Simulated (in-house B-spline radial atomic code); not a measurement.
**Zn¹¹⁺: ionisation energy by several methods**

How far do functionals differ on the ionisation energy of Zn¹¹⁺? Each run solves Zn¹¹⁺ and then the next ion ([Ne] 3s2 3p6).

The numbers are computed with in-house B-spline radial atomic code version 1 (non-relativistic, several functionals, spin-polarised, exact exchange averaged over the configuration; spherical all-electron atom at the radial basis limit), except any that are marked as measured or tabulated.

## Step 1: The atom as given

* element: zinc (Z = 30)
* charge: +11
* electrons: 19
* configuration: [Ar] 3d1
* nucleus: point

Outer shells as boxes (Hund's rule):

[Ar] 3d1
```
[Ar] core
3d [↑ ][  ][  ][  ][  ]
```

Where spins are not typed, each open shell is filled with up spins first.

## Step 2: CAM-B3LYP

Input settings:

```ini
Z = 30
electrons = 19.0
configuration = [Ar] 3d1
hamiltonian = nr
method = camb3lyp
spin_polarised = True
exact_exchange = averaged over the configuration
```

The run is started by

```sh
$ python run_scf.py task.json out
```

The settings of every run stand in task.json; they run in order.

Results of the run (chosen fields of its result record, rounded):

```text
{
  "status": "converged",
  "scf [iteration, energy, orbital gradient]": [
    [1, -1719.26750614, 0.99],
    [2, -1729.14908023, 0.251],
    [3, -1729.72338204, 0.0931],
    [4, -1729.80737424, 0.0363],
    [5, -1729.82033337, 0.00904],
    [6, -1729.82123313, 0.00016],
    [7, -1729.82123331, 7.63e-06],
    [8, -1729.82123331, 3.07e-07],
    [9, -1729.82123331, 3.1e-09]
  ],
  "energy [hartree]": {"total": -1729.82123331, "kinetic": 1729.00077092, "nuclear": -3909.75628957, "coulomb": 511.558887766, "exact_exchange": -12.7621844464, "xc": -47.8624179766},
  "orbitals [hartree, bohr; first row names the columns]": [
    ["name", "occ", "eps", "<r>", "<r^2>", "<1/r>", "r_max", "density_at_nucleus", "spin_orbit_zeta"],
    ["1s up", 1.0, -359.12222, 0.051117, 0.0035014, 29.503, 0.033716, 8319.8, "-"],
    ["1s down", 1.0, -359.12197, 0.051117, 0.0035014, 29.503, 0.033716, 8319.9, "-"],
    ["2s up", 1.0, -54.353739, 0.22894, 0.061683, 6.4556, 0.19238, 791.04, "-"],
    ["2s down", 1.0, -54.298332, 0.22878, 0.061592, 6.4605, 0.19231, 792.26, "-"],
    ["2p up", 3.0, -49.328064, 0.19909, 0.048443, 6.4105, 0.15352, "-", 0.56431],
    ["2p down", 3.0, -49.283525, 0.1989, 0.048343, 6.4152, 0.15345, "-", 0.56523],
    ["3s up", 1.0, -15.291573, 0.62199, 0.44077, 2.2957, 0.56582, 147.04, "-"],
    ["3s down", 1.0, -15.204782, 0.62304, 0.44226, 2.2899, 0.5663, 146.12, "-"],
    ["3p up", 3.0, -13.616535, 0.6191, 0.44275, 2.2162, 0.55467, "-", 0.097905],
    ["3p down", 3.0, -13.522862, 0.62048, 0.44472, 2.2096, 0.55531, "-", 0.097149],
    ["3d up", 1.0, -10.96501, 0.58596, 0.40441, 2.063, 0.47602, "-", 0.010434]
  ],
  "sum_r [bohr^k]": {"-1": 130.3252, "1": 7.303636, "2": 4.370469},
  "density_at_nucleus [bohr^-3]": 18516.15,
  "spin_density_at_nucleus [bohr^-3]": -0.33487,
  "mass_velocity [hartree]": -62.66937,
  "darwin [hartree]": 46.46462,
  "radius_at_0.001 [bohr]": 1.677,
  "radius_enclosing_fraction [bohr]": {"0.5": 0.3022, "0.9": 0.7891, "0.99": 1.166},
  "slater [hartree]": {
    "F0(3p up,3p up)": 1.4533,
    "F2(3p up,3p up)": 0.73746,
    "F0(3p up,3p down)": 1.4517,
    "F2(3p up,3p down)": 0.73679,
    "F0(3p up,3d up)": 1.4875,
    "F2(3p up,3d up)": 0.72824,
    "G1(3p up,3d up)": 0.84099,
    "G3(3p up,3d up)": 0.54131,
    "F0(3p down,3p down)": 1.4501,
    "F2(3p down,3p down)": 0.73613,
    "F0(3p down,3d up)": 1.4858,
    "F2(3p down,3d up)": 0.72743,
    "F0(3d up,3d up)": 1.5474,
    "F2(3d up,3d up)": 0.77843,
    "F4(3d up,3d up)": 0.49842
  },
  "ionisation_energy [hartree]": 11.4191896
}
```

Run time: 0.51 s. Hardware: 1 thread, shared host.

The run also solves the next ion with the same method; the record keeps the difference, ionisation_energy. radius_at_0.001 is where the density falls to 0.001 electrons per bohr³.

Radial density 4πr²n(r) and radial functions P(r) = rR(r):

| r (bohr) | 4πr²n | 3p down | 3d up |
| --- | --- | --- | --- |
| 0.00314 | 1.900 | 0.0032 | 0.0000 |
| 0.00443 | 3.500 | 0.0063 | 0.0000 |
| 0.00625 | 6.247 | 0.0123 | 0.0001 |
| 0.00882 | 10.67 | 0.0235 | 0.0003 |
| 0.0125 | 17.20 | 0.0446 | 0.0008 |
| 0.0176 | 25.18 | 0.0820 | 0.0021 |
| 0.0248 | 32.75 | 0.1461 | 0.0054 |
| 0.0350 | 36.44 | 0.2498 | 0.0137 |
| 0.0494 | 34.11 | 0.4008 | 0.0338 |
| 0.0697 | 29.92 | 0.5862 | 0.0791 |
| 0.0983 | 32.67 | 0.7456 | 0.1735 |
| 0.139 | 41.02 | 0.7493 | 0.3509 |
| 0.196 | 37.88 | 0.4342 | 0.6310 |
| 0.276 | 21.28 | -0.2427 | 0.9820 |
| 0.390 | 14.96 | -1.0306 | 1.2750 |
| 0.550 | 18.14 | -1.4011 | 1.2994 |
| 0.776 | 10.54 | -1.0901 | 0.9616 |
| 1.10 | 1.937 | -0.4721 | 0.4576 |
| 1.55 | 0.09044 | -0.1020 | 0.1226 |
| 2.18 | 0.0006902 | -0.0085 | 0.0144 |

On the record's full grid the radial density has clear maxima near r = 0.035, 0.17, 0.55 bohr.

X-ray form factor of the spherical density:

| sinθ/λ (1/Å) | f (electrons) |
| --- | --- |
| 0 | 19.000 |
| 0.1 | 18.682 |
| 0.2 | 17.781 |
| 0.3 | 16.436 |
| 0.4 | 14.835 |
| 0.6 | 11.599 |
| 0.8 | 9.077 |
| 1 | 7.464 |
| 1.4 | 5.808 |
| 1.8 | 4.673 |
| 2.5 | 2.943 |
| 4 | 1.390 |
| 6 | 0.939 |

## Step 3: r2SCAN0

The settings differ from step 2 so:

```diff
@@ -4,3 +4,3 @@
 hamiltonian = nr
-method = camb3lyp
+method = r2scan0
 spin_polarised = True
```

Result record:

```text
{
  "status": "converged",
  "scf [iteration, energy, orbital gradient]": [
    [1, -1729.6962358, 0.0575],
    [2, -1729.70044715, 0.00156],
    [3, -1729.70045201, 0.000783],
    [4, -1729.7004531, 0.000395],
    [5, -1729.70045344, 2.9e-05],
    [6, -1729.70045344, 3.54e-06],
    [7, -1729.70045344, 2.85e-07]
  ],
  "energy [hartree]": {"total": -1729.70045344, "kinetic": 1728.90623323, "nuclear": -3909.55572177, "coulomb": 511.499218132, "exact_exchange": -14.7831884331, "xc": -45.7669946066},
  "orbitals [hartree, bohr; first row names the columns]": [
    ["name", "occ", "eps", "<r>"],
    ["1s up", 1.0, -360.20582, 0.051126],
    ["1s down", 1.0, -360.20575, 0.051126],
    ["2s up", 1.0, -54.720843, 0.22853],
    ["2s down", 1.0, -54.650157, 0.22831],
    ["2p up", 3.0, -49.583462, 0.19896],
    ["2p down", 3.0, -49.527046, 0.19871],
    ["3s up", 1.0, -15.386097, 0.62136],
    ["3s down", 1.0, -15.281716, 0.62281],
    ["3p up", 3.0, -13.639729, 0.61927],
    ["3p down", 3.0, -13.52517, 0.62107],
    ["3d up", 1.0, -10.908231, 0.58663]
  ],
  "sum_r [bohr^k]": {"-1": 130.3185, "1": 7.303901, "2": 4.367371},
  "ionisation_energy [hartree]": 11.391255
}
```

Wall time 0.26 s (1 thread, shared host).

Meta-GGA runs start from a PBE run whose iterations are not counted.

## Step 4: M06-2X

The settings differ from step 3 so:

```diff
@@ -4,3 +4,3 @@
 hamiltonian = nr
-method = r2scan0
+method = m062x
 spin_polarised = True
```

Result record:

```text
{
  "status": "converged",
  "scf [iteration, energy, orbital gradient]": [
    [1, -1729.83189467, 0.0989],
    [2, -1729.83978612, 0.00299],
    [3, -1729.83979871, 0.00138],
    [4, -1729.83980094, 0.000642],
    [5, -1729.83980147, 5.42e-05],
    [6, -1729.83980148, 7.75e-06],
    [7, -1729.83980148, 3.75e-07],
    [8, -1729.83980148, 3.3e-08]
  ],
  "energy [hartree]": {"total": -1729.83980148, "kinetic": 1728.93931217, "nuclear": -3909.85515589, "coulomb": 511.547668299, "exact_exchange": -31.9276358559, "xc": -28.5439902051},
  "orbitals [hartree, bohr; first row names the columns]": [
    ["name", "occ", "eps", "<r>"],
    ["1s up", 1.0, -361.20509, 0.051167],
    ["1s down", 1.0, -361.20486, 0.051167],
    ["2s up", 1.0, -54.965919, 0.22894],
    ["2s down", 1.0, -54.89503, 0.22861],
    ["2p up", 3.0, -49.952389, 0.19865],
    ["2p down", 3.0, -49.895106, 0.1983],
    ["3s up", 1.0, -15.482417, 0.62252],
    ["3s down", 1.0, -15.400674, 0.62363],
    ["3p up", 3.0, -13.757423, 0.6189],
    ["3p down", 3.0, -13.651875, 0.62086],
    ["3d up", 1.0, -11.13652, 0.58452]
  ],
  "sum_r [bohr^k]": {"-1": 130.3285, "1": 7.300661, "2": 4.365837},
  "ionisation_energy [hartree]": 11.4192016
}
```

Run time: 0.28 s. Hardware: 1 thread, shared host.

## Step 5: The ladder

| method | rung | total energy (hartree) | ΔSCF (eV) | −ε highest (eV) | ΔSCF less tabulated (eV) |
| --- | --- | --- | --- | --- | --- |
| r2SCAN0 | global hybrid | -1729.7005 | 309.97 | 296.83 (3d up) | -0.83 |
| M06-2X | global hybrid | -1729.8398 | 310.73 | 303.04 (3d up) | -0.07 |
| CAM-B3LYP | range-separated hybrid | -1729.8212 | 310.73 | 298.37 (3d up) | -0.07 |

Tables give 310.8 ± 1 eV (semi-empirical; NIST Atomic Spectra Database) for the ionisation energy. M06-2X misses by -0.07 eV, the least, and r2SCAN0 by -0.83 eV (0.27 %), the most. The table's own uncertainty is as large as these misses, so the order means little. These runs lack relativity altogether, which can outweigh the gaps between the methods, so the nearest may be so by luck. Open shells are averaged (over orientations, and over spins where the run is restricted), while tables refer to the lowest levels.

Cost against accuracy (CPU time on one thread of a shared host; * marks runs that also wrote radial tables):

| method | CPU time | miss (eV) |
| --- | --- | --- |
| r2SCAN0 | 0.25 s | -0.83 |
| M06-2X | 0.27 s | -0.07 |
| CAM-B3LYP* | 0.51 s | -0.07 |
